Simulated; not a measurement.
# C9O: the cost of one run

Program: an electronic-structure code. Level of theory: DFT PBE+D3(BJ), scalar-relativistic, plane waves, PAW. These are calculated values, not measurements.

3 further runs of the same task are left out: 1 that didn't finish, 2 set aside as unsound or not needed.

## 1. Starting point

It takes space group P6/mmm (No. 191, hexagonal). Conventional cell: a = 2.466 Å, b = 2.466 Å, c = 28.000 Å, α = 90.00°, β = 90.00°, γ = 120.00°. C (site symmetry -6m2) is surrounded by 3 C at 1.42 Å.

As a file:

```cif
data_structure
_symmetry_space_group_name_H-M 'P 1'
_symmetry_Int_Tables_number 1
_cell_length_a 2.4657
_cell_length_b 2.4657
_cell_length_c 28.0000
_cell_angle_alpha 90.000
_cell_angle_beta 90.000
_cell_angle_gamma 120.000
_cell_volume 147.43
loop_
_atom_site_label
_atom_site_type_symbol
_atom_site_fract_x
_atom_site_fract_y
_atom_site_fract_z
_atom_site_occupancy
C1 C 0.33333 0.66667 0.50000 1
C2 C 0.66667 0.33333 0.50000 1
```

This sheet was relaxed beforehand with the same method; its gap on the mesh is none (metal).

## 4. Setting up the map

Atoms count from 1 in the order of the input.

CO is moved over the surface cell; relaxed at each place: the height of the adsorbate's atoms; substrate rigid; the origin of the map has the adsorbate above C1.

The axes are (1) position of C9 along the first surface vector, from above C1: 6 values from 0.000 to 0.833, periodic; (2) position of C9 along the second surface vector, from above C1: 6 values from 0.000 to 0.833, periodic.

Relaxed at each point: the height of the adsorbate's atoms; substrate rigid. Points are written as (first, second).

The two vectors of the plane (Å): (2.466, 0.000, 0.000); (-1.233, 2.135, 0.000).

(The set-up runs are not shown.)

## 5. Point (0/6, 0/6) of the map's two axes

Contents of input.yaml:

```yaml
crystal:
  lattice:
    - [4.9314379218, -1.0e-10, 0.0]
    - [-2.4657189609, 4.2707505175, 0.0]
    - [0.0, 0.0, 16.65]
  atoms:
    - { symbol: C, position: [0.1666666667, 0.3333333333, 0.2402402402] }
    - { symbol: C, position: [0.1666666667, 0.8333333333, 0.2402402402] }
    - { symbol: C, position: [0.6666666667, 0.3333333333, 0.2402402402] }
    - { symbol: C, position: [0.6666666667, 0.8333333333, 0.2402402402] }
    - { symbol: C, position: [0.3333333333, 0.1666666667, 0.2402402402] }
    - { symbol: C, position: [0.3333333333, 0.6666666667, 0.2402402402] }
    - { symbol: C, position: [0.8333333333, 0.1666666667, 0.2402402402] }
    - { symbol: C, position: [0.8333333333, 0.6666666667, 0.2402402402] }
    - { symbol: C, position: [0.1666666667, 0.3333333333, 0.3351351351] }
    - { symbol: O, position: [0.1666666667, 0.3333333333, 0.4042042042] }
basis:
  ecutwfc: 420
kpoints:
  mp_grid: { grid: [6, 6, 1] }
hamiltonian:
  xc: pbe
  dispersion: d3bj
scf:
  occupations: { method: gaussian, width: 0.1 }
output:
  forces: true
  eigenvalues: true
relax:
  adjacent_minimum: "off"
  f_tol: 0.025
  max_steps: 16
  constraints: [{ sites: [0, 1, 2, 3, 4, 5, 6, 7] }, { sites: [8, 9], fix: xy }]
efield:
  axis: 3
  dipole_correction: true
  ramp_width: 0.04
```

On the command line:

```
> dft run input.yaml --threads 1 --pin off --max-ram 3072MiB --backend cpu --events-out ev --progress --plain --runs-dir out
```

Q: Estimate wall time and peak memory on 1 thread of AMD EPYC, shared host.

About 3.6 min, with a peak of 0.53 GiB.
